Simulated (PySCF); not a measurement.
**B₃ClH₅N: core binding energies at several levels of theory**

Aim: compute the core binding energies of B₃ClH₅N (`BB(Cl)BN`) at several levels, and see how far they spread and what each costs.

Programs: PySCF 2.14.0, with density-fitted response routines of our own. Each step states its level of theory. These are calculated values for one molecule in the gas phase, unless marked as measured. Atoms count from 0, in the outputs and in this text.

## Step 1: The starting structure

10 atoms, charge 0, multiplicity 1; geometry from: PBE0-D3(BJ)/def2-SVP.

Bonds of the start (Å): B0–B1 1.66, B1–Cl2 1.78, B1–B3 1.70, B3–N4 1.39, B0–H5 1.21, B0–H6 1.21, B3–H7 1.22, N4–H8 1.01, N4–H9 1.01.

## Step 2: Core holes by ΔSCF: SCAN, X2C

The job: settings as JSON, then the geometry in Å.

```
{"job": {"kind": "xps"}, "charge": 0, "multiplicity": 1}
B      1.970427     0.507575     1.040442
B      0.335056     0.582933     1.326597
Cl    -0.127885     0.950171     3.007205
B     -0.925416     0.328801     0.218725
N     -1.392334     1.296767    -0.664301
H      2.593720     1.500512     0.729219
H      2.600110    -0.524239     1.118751
H     -1.467945    -0.759099     0.191506
H     -2.171848     1.138884    -1.290517
H     -1.019846     2.235971    -0.722342
```

With the program's defaults for keys left out, this is: delta-SCF UKS SCAN, pcX-2 on the ionised atom, pcseg-1 elsewhere, spin-free X2C.

On the command line:

```console
$ OMP_NUM_THREADS=1 python probes_run.py task.json out
```

The driver reads the jobs from task.json and runs them one after another.

Output:

```text
ground state, core basis on atom 0 (B), 130 functions
  cycle   1  E = -593.73864702  |g| = 3.85e-01
  cycle   2  E = -593.72361683  |g| = 4.78e-01
  cycle   3  E = -593.77603454  |g| = 1.05e-01
  cycle   4  E = -593.77911328  |g| = 1.57e-02
  cycle   5  E = -593.77917412  |g| = 6.81e-03
  cycle   6  E = -593.77918674  |g| = 2.23e-03
  cycle   7  E = -593.77918980  |g| = 7.81e-04
  cycle   8  E = -593.77919108  |g| = 1.94e-04
  E(ground) = -593.79206548 Eh
hole in B 1s of atom 0
  cycle   1  E = -586.16724861  |g| = 1.14e+00
  cycle   2  E = -583.98412152  |g| = 1.97e+00
  cycle   3  E = -586.29347826  |g| = 6.99e-01
  cycle   4  E = -586.54577536  |g| = 2.42e-01
  cycle   5  E = -586.41668006  |g| = 4.60e-01
  cycle   6  E = -586.58347826  |g| = 3.95e-02
  cycle   7  E = -586.58095750  |g| = 9.14e-02
  cycle   8  E = -586.58293639  |g| = 8.02e-02
  cycle   9  E = -586.58408617  |g| = 7.17e-02
  cycle  10  E = -586.58705378  |g| = 4.23e-02
  cycle  11  E = -586.58841305  |g| = 7.87e-03
  cycle  12  E = -586.58839608  |g| = 1.13e-02
  cycle  13  E = -586.58847417  |g| = 4.26e-03
  cycle  14  E = -586.58848790  |g| = 1.02e-03
  cycle  15  E = -586.58848956  |g| = 4.61e-04
  E(ion) = -586.59952491 Eh   <S^2> = 1.2353   hole on atom = 1.000   binding energy = 195.719 eV
ground state, core basis on atom 1 (B), 130 functions
  cycle   1  E = -593.78138806  |g| = 5.07e-02
  cycle   2  E = -593.78112147  |g| = 4.04e-02
  cycle   3  E = -593.78150179  |g| = 2.00e-02
  cycle   4  E = -593.78162080  |g| = 5.50e-03
  cycle   5  E = -593.78163086  |g| = 8.52e-04
  cycle   6  E = -593.78163143  |g| = 1.82e-04
  E(ground) = -593.79412886 Eh
hole in B 1s of atom 1
  cycle   1  E = -586.15341312  |g| = 1.16e+00
  cycle   2  E = -583.77724565  |g| = 2.13e+00
  cycle   3  E = -586.33348203  |g| = 6.83e-01
  cycle   4  E = -586.54053974  |g| = 2.65e-01
  cycle   5  E = -586.56535445  |g| = 1.39e-01
  cycle   6  E = -586.57535914  |g| = 3.70e-02
  cycle   7  E = -586.57621438  |g| = 1.64e-02
  cycle   8  E = -586.57642289  |g| = 6.57e-03
  cycle   9  E = -586.57645617  |g| = 3.55e-03
  cycle  10  E = -586.57646794  |g| = 1.19e-03
  cycle  11  E = -586.57647067  |g| = 4.76e-04
  E(ion) = -586.58614965 Eh   <S^2> = 0.7903   hole on atom = 1.000   binding energy = 196.139 eV
ground state, core basis on atom 2 (Cl), 141 functions
  cycle   1  E = -593.97423499  |g| = 4.87e-01
  cycle   2  E = -593.97428925  |g| = 5.74e-02
  cycle   3  E = -593.97390931  |g| = 6.09e-02
  cycle   4  E = -593.97454840  |g| = 1.48e-02
  cycle   5  E = -593.97460853  |g| = 2.31e-03
  cycle   6  E = -593.97461090  |g| = 6.46e-04
  cycle   7  E = -593.97461007  |g| = 1.72e-04
  E(ground) = -593.96933943 Eh
hole in Cl 1s of atom 2
  cycle   1  E = -488.77523881  |g| = 5.47e+00
  cycle   2  E = -489.11182424  |g| = 2.22e+00
  cycle   3  E = -489.57635375  |g| = 9.30e-01
  cycle   4  E = -489.94304121  |g| = 3.90e-01
  cycle   5  E = -489.99283621  |g| = 2.37e-01
  cycle   6  E = -490.02027004  |g| = 3.70e-02
  cycle   7  E = -490.02082208  |g| = 1.83e-02
  cycle   8  E = -490.02101790  |g| = 5.68e-03
  cycle   9  E = -490.02103578  |g| = 1.64e-03
  cycle  10  E = -490.02103752  |g| = 3.31e-04
  E(ion) = -490.02501803 Eh   <S^2> = 0.7522   hole on atom = 1.000   binding energy = 2828.469 eV
hole in Cl 2p of atom 2
  cycle   1  E = -585.91168123  |g| = 1.70e+00
  cycle   2  E = -585.82800425  |g| = 1.31e+00
  cycle   3  E = -586.30768523  |g| = 3.47e-01
  cycle   4  E = -586.34900555  |g| = 2.37e-01
  cycle   5  E = -586.37349242  |g| = 7.96e-02
  cycle   6  E = -586.37714289  |g| = 1.35e-02
  cycle   7  E = -586.37724800  |g| = 3.43e-03
  cycle   8  E = -586.37725387  |g| = 1.22e-03
  cycle   9  E = -586.37725547  |g| = 3.86e-04
  E(ion) = -586.38192214 Eh   <S^2> = 0.7519   hole on atom = 1.001   binding energy = 206.464 eV
  2p3/2 = 205.883 eV   2p1/2 = 207.537 eV
ground state, core basis on atom 3 (B), 130 functions
  cycle   1  E = -593.78206417  |g| = 5.01e-02
  cycle   2  E = -593.78199033  |g| = 3.01e-02
  cycle   3  E = -593.78215209  |g| = 1.86e-02
  cycle   4  E = -593.78224221  |g| = 6.56e-03
  cycle   5  E = -593.78225301  |g| = 6.51e-04
  cycle   6  E = -593.78225358  |g| = 1.66e-04
  E(ground) = -593.79425610 Eh
hole in B 1s of atom 3
  cycle   1  E = -586.18850296  |g| = 1.17e+00
  cycle   2  E = -584.30426820  |g| = 1.86e+00
  cycle   3  E = -586.37313443  |g| = 5.63e-01
  cycle   4  E = -586.52611658  |g| = 3.85e-01
  cycle   5  E = -586.59001942  |g| = 1.52e-01
  cycle   6  E = -586.60037353  |g| = 4.38e-02
  cycle   7  E = -586.60154741  |g| = 1.91e-02
  cycle   8  E = -586.60185578  |g| = 7.58e-03
  cycle   9  E = -586.60197238  |g| = 5.14e-03
  cycle  10  E = -586.60203717  |g| = 3.27e-03
  cycle  11  E = -586.60207582  |g| = 1.91e-03
  cycle  12  E = -586.60208483  |g| = 8.85e-04
  cycle  13  E = -586.60208536  |g| = 2.53e-04
  E(ion) = -586.61336035 Eh   <S^2> = 0.8241   hole on atom = 1.000   binding energy = 195.402 eV
ground state, core basis on atom 4 (N), 130 functions
  cycle   1  E = -593.80107116  |g| = 7.20e-02
  cycle   2  E = -593.80106970  |g| = 9.40e-03
  cycle   3  E = -593.80105457  |g| = 1.16e-02
  cycle   4  E = -593.80109423  |g| = 1.44e-03
  cycle   5  E = -593.80109403  |g| = 2.12e-04
  E(ground) = -593.81039832 Eh
hole in N 1s of atom 4
  cycle   1  E = -578.19816773  |g| = 1.86e+00
  cycle   2  E = -576.04682933  |g| = 2.37e+00
  cycle   3  E = -578.64357548  |g| = 6.37e-01
  cycle   4  E = -578.86434937  |g| = 2.20e-01
  cycle   5  E = -578.88539463  |g| = 1.36e-01
  cycle   6  E = -578.89706887  |g| = 3.59e-02
  cycle   7  E = -578.89790019  |g| = 1.04e-02
  cycle   8  E = -578.89796902  |g| = 2.21e-03
  cycle   9  E = -578.89797226  |g| = 8.33e-04
  cycle  10  E = -578.89797283  |g| = 2.46e-04
  E(ion) = -578.90552396 Eh   <S^2> = 0.7642   hole on atom = 1.000   binding energy = 405.582 eV
```

Wall time 41 s (1 thread of Arm Neoverse N1, shared host); peak memory 0.44 GiB.

The holes in one table. −ε is the ground-state orbital energy:

```csv
hole,stands for,environment,ΔSCF (eV; 2p as the shell's mean),−ε (eV),⟨S²⟩
B1s on B0,B0,"boron bonded to B, 2 H",195.72 (doubtful),180.2,1.235
B1s on B1,B1,"boron bonded to 2 B, Cl",196.14,180.7,0.790
Cl1s on Cl2,Cl2,chlorine bonded to B,2828.47,2763.6,0.752
Cl2p on Cl2,Cl2,chlorine bonded to B,206.43,193.4,0.752
B1s on B3,B3,"boron bonded to B, N, H",195.40,179.7,0.824
N1s on N4,N4,"nitrogen bonded to B, 2 H",405.58,386.4,0.764
```

Doubtful: the ion did not converge, its hole moved, or its ⟨S²⟩ is well above 0.75.

With the spin-orbit splitting: Cl2 2p3/2 205.88, 2p1/2 207.54 eV. The table gives each 2p level as the mean over the whole 2p shell (two parts 2p3/2, one part 2p1/2), which differs a little from the single hole in the log.

## Step 3: Core holes by ΔSCF: B3LYP, X2C

Same as in step 2 but for these lines:

```diff
@@ -1,2 +1,2 @@
-{"job": {"kind": "xps"}, "charge": 0, "multiplicity": 1}
+{"job": {"kind": "xps", "xc": "B3LYP"}, "charge": 0, "multiplicity": 1}
 B      1.970427     0.507575     1.040442
```

Level: delta-SCF UKS B3LYP, pcX-2 on the ionised atom, pcseg-1 elsewhere, spin-free X2C.

Output:

```text
ground state, core basis on atom 0 (B), 130 functions
  cycle   1  E = -593.81326074  |g| = 3.42e-01
  cycle   2  E = -593.81074548  |g| = 3.90e-01
  cycle   3  E = -593.84432467  |g| = 8.10e-02
  cycle   4  E = -593.84596057  |g| = 1.72e-02
  cycle   5  E = -593.84604254  |g| = 3.72e-03
  cycle   6  E = -593.84604622  |g| = 8.89e-04
  cycle   7  E = -593.84604696  |g| = 1.33e-04
  E(ground) = -593.84630857 Eh
hole in B 1s of atom 0
  cycle   1  E = -586.22036363  |g| = 1.15e+00
  cycle   2  E = -584.18170159  |g| = 1.91e+00
  cycle   3  E = -586.36952654  |g| = 6.89e-01
  cycle   4  E = -586.59932668  |g| = 2.29e-01
  cycle   5  E = -586.61606343  |g| = 1.78e-01
  cycle   6  E = -586.63516600  |g| = 3.69e-02
  cycle   7  E = -586.63620947  |g| = 2.05e-02
  cycle   8  E = -586.63656093  |g| = 1.05e-02
  cycle   9  E = -586.63681583  |g| = 8.36e-03
  cycle  10  E = -586.63755370  |g| = 4.04e-02
[... 30 cycles left out ...]
  cycle  41  E = -586.63432712  |g| = 1.37e-01
  cycle  42  E = -586.62298592  |g| = 2.45e-01
  cycle  43  E = -586.63350779  |g| = 1.46e-01
  cycle  44  E = -586.63594741  |g| = 1.06e-01
  cycle  45  E = -586.63567332  |g| = 1.17e-01
  cycle  46  E = -586.63661174  |g| = 9.37e-02
  cycle  47  E = -586.61924672  |g| = 2.71e-01
  cycle  48  E = -586.63685719  |g| = 8.40e-02
  cycle  49  E = -586.63754790  |g| = 1.71e-02
  cycle  50  E = -586.60906128  |g| = 3.34e-01
hole again with damping 0.5
  cycle   1  E = -586.22036363  |g| = 1.15e+00
  cycle   2  E = -584.18170159  |g| = 1.91e+00
  cycle   3  E = -585.61866810  |g| = 1.27e+00
  cycle   4  E = -585.25326386  |g| = 1.16e+00
  cycle   5  E = -585.79549441  |g| = 1.17e+00
  cycle   6  E = -583.41819517  |g| = 2.20e+00
  cycle   7  E = -586.60431477  |g| = 1.89e-01
  cycle   8  E = -586.63366302  |g| = 5.56e-02
  cycle   9  E = -586.63569227  |g| = 2.72e-02
  cycle  10  E = -586.63626160  |g| = 1.69e-02
[... 60 cycles left out ...]
  cycle  71  E = -586.63059294  |g| = 1.91e-01
  cycle  72  E = -586.60937068  |g| = 3.37e-01
  cycle  73  E = -586.63745226  |g| = 1.97e-02
  cycle  74  E = -586.63737758  |g| = 1.32e-02
  cycle  75  E = -586.63686554  |g| = 8.55e-02
  cycle  76  E = -586.63771930  |g| = 5.25e-02
  cycle  77  E = -586.63769992  |g| = 2.86e-02
  cycle  78  E = -586.63763307  |g| = 5.07e-02
  cycle  79  E = -586.30556004  |g| = 1.10e+00
  cycle  80  E = -586.63647334  |g| = 9.75e-02
hole again, all orbitals by overlap
  cycle   1  E = -586.22036363  |g| = 1.15e+00
  cycle   2  E = -586.13233539  |g| = 9.28e-01
  cycle   3  E = -586.62936253  |g| = 9.45e-02
  cycle   4  E = -586.63478278  |g| = 3.34e-02
  cycle   5  E = -586.63577222  |g| = 2.28e-02
  cycle   6  E = -586.63582850  |g| = 2.85e-02
  cycle   7  E = -586.63650862  |g| = 1.16e-02
  cycle   8  E = -586.63685286  |g| = 6.88e-03
  cycle   9  E = -586.63707605  |g| = 6.91e-03
  cycle  10  E = -586.63760608  |g| = 2.61e-02
[... 60 cycles left out ...]
  cycle  71  E = -586.12972426  |g| = 1.33e+00
  cycle  72  E = -586.23220179  |g| = 1.21e+00
  cycle  73  E = -586.63798696  |g| = 2.07e-02
  cycle  74  E = -586.63733580  |g| = 2.00e-02
  cycle  75  E = -586.56740416  |g| = 5.10e-01
  cycle  76  E = -586.61510223  |g| = 3.02e-01
  cycle  77  E = -586.63588846  |g| = 1.29e-01
  cycle  78  E = -586.63707127  |g| = 1.01e-01
  cycle  79  E = -586.63783541  |g| = 7.41e-03
  cycle  80  E = -586.63502693  |g| = 1.37e-01
  E(ion) = -586.63525179 Eh   <S^2> = 0.9281   hole on atom = 0.618   binding energy = 196.223 eV
ground state, core basis on atom 1 (B), 130 functions
  cycle   1  E = -593.84770534  |g| = 3.33e-02
  cycle   2  E = -593.84767873  |g| = 1.65e-02
  cycle   3  E = -593.84771761  |g| = 1.22e-02
  cycle   4  E = -593.84776333  |g| = 1.76e-03
  cycle   5  E = -593.84776458  |g| = 3.29e-04
  E(ground) = -593.84762576 Eh
hole in B 1s of atom 1
  cycle   1  E = -586.20648387  |g| = 1.17e+00
  cycle   2  E = -583.97946146  |g| = 2.07e+00
  cycle   3  E = -586.40217771  |g| = 6.75e-01
  cycle   4  E = -586.60227566  |g| = 2.38e-01
  cycle   5  E = -586.62500340  |g| = 1.08e-01
  cycle   6  E = -586.63057123  |g| = 2.96e-02
  cycle   7  E = -586.63113603  |g| = 8.79e-03
  cycle   8  E = -586.63118851  |g| = 2.27e-03
  cycle   9  E = -586.63119515  |g| = 1.32e-03
  cycle  10  E = -586.63119807  |g| = 4.87e-04
  E(ion) = -586.63107254 Eh   <S^2> = 0.7659   hole on atom = 1.000   binding energy = 196.372 eV
ground state, core basis on atom 2 (Cl), 141 functions
  cycle   1  E = -594.03813329  |g| = 2.64e-01
  cycle   2  E = -594.03828013  |g| = 4.10e-02
  cycle   3  E = -594.03830299  |g| = 2.38e-02
  cycle   4  E = -594.03838093  |g| = 5.95e-03
  cycle   5  E = -594.03839038  |g| = 1.26e-03
  cycle   6  E = -594.03839186  |g| = 7.87e-05
  E(ground) = -594.03857030 Eh
hole in Cl 1s of atom 2
  cycle   1  E = -488.93236734  |g| = 5.52e+00
  cycle   2  E = -489.51504230  |g| = 2.11e+00
  cycle   3  E = -490.02073549  |g| = 6.36e-01
  cycle   4  E = -490.15802603  |g| = 2.29e-01
  cycle   5  E = -490.17674301  |g| = 1.16e-01
  cycle   6  E = -490.18250274  |g| = 1.46e-02
  cycle   7  E = -490.18261538  |g| = 6.08e-03
  cycle   8  E = -490.18263727  |g| = 8.85e-04
  cycle   9  E = -490.18263784  |g| = 1.25e-04
  E(ion) = -490.18290630 Eh   <S^2> = 0.7512   hole on atom = 1.000   binding energy = 2826.057 eV
hole in Cl 2p of atom 2
  cycle   1  E = -585.99925798  |g| = 1.66e+00
  cycle   2  E = -586.09574834  |g| = 1.18e+00
  cycle   3  E = -586.44866101  |g| = 1.66e-01
  cycle   4  E = -586.45629163  |g| = 1.25e-01
  cycle   5  E = -586.46273326  |g| = 3.78e-02
  cycle   6  E = -586.46344599  |g| = 4.71e-03
  cycle   7  E = -586.46345889  |g| = 1.05e-03
  cycle   8  E = -586.46345958  |g| = 4.14e-04
  E(ion) = -586.46367418 Eh   <S^2> = 0.7520   hole on atom = 1.001   binding energy = 206.123 eV
  2p3/2 = 205.488 eV   2p1/2 = 207.138 eV
ground state, core basis on atom 3 (B), 130 functions
  cycle   1  E = -593.84886712  |g| = 3.31e-02
  cycle   2  E = -593.84887936  |g| = 1.10e-02
  cycle   3  E = -593.84889335  |g| = 8.68e-03
  cycle   4  E = -593.84891182  |g| = 1.97e-03
  cycle   5  E = -593.84891362  |g| = 2.72e-04
  E(ground) = -593.84912404 Eh
hole in B 1s of atom 3
  cycle   1  E = -586.24072245  |g| = 1.17e+00
  cycle   2  E = -584.53103171  |g| = 1.79e+00
  cycle   3  E = -586.47391071  |g| = 5.20e-01
  cycle   4  E = -586.61427252  |g| = 3.05e-01
  cycle   5  E = -586.65039576  |g| = 1.29e-01
  cycle   6  E = -586.65751352  |g| = 3.23e-02
  cycle   7  E = -586.65808013  |g| = 1.10e-02
  cycle   8  E = -586.65817507  |g| = 3.09e-03
  cycle   9  E = -586.65819327  |g| = 1.78e-03
  cycle  10  E = -586.65820630  |g| = 8.79e-04
  cycle  11  E = -586.65823601  |g| = 1.60e-03
  cycle  12  E = -586.65820887  |g| = 3.69e-04
  cycle  13  E = -586.65820858  |g| = 2.50e-04
  E(ion) = -586.65837826 Eh   <S^2> = 0.7714   hole on atom = 1.000   binding energy = 195.670 eV
ground state, core basis on atom 4 (N), 130 functions
  cycle   1  E = -593.86477347  |g| = 5.35e-02
  cycle   2  E = -593.86470397  |g| = 2.52e-02
  cycle   3  E = -593.86470558  |g| = 2.53e-02
  cycle   4  E = -593.86483467  |g| = 1.82e-03
  cycle   5  E = -593.86483532  |g| = 1.97e-04
  E(ground) = -593.86494580 Eh
hole in N 1s of atom 4
  cycle   1  E = -578.27160235  |g| = 1.87e+00
  cycle   2  E = -577.88263274  |g| = 1.93e+00
  cycle   3  E = -578.93910705  |g| = 2.63e-01
  cycle   4  E = -578.96114700  |g| = 5.22e-02
  cycle   5  E = -578.96246079  |g| = 2.19e-02
  cycle   6  E = -578.96275016  |g| = 5.84e-03
  cycle   7  E = -578.96277283  |g| = 1.79e-03
  cycle   8  E = -578.96277499  |g| = 4.46e-04
  E(ion) = -578.96289735 Eh   <S^2> = 0.7583   hole on atom = 1.000   binding energy = 405.505 eV
```

It took 1.9 min on 1 thread of Arm Neoverse N1, shared host; peak memory 0.52 GiB.

Numbers from the part that failed are no properties of the molecule.

[end of part 1 of 4]
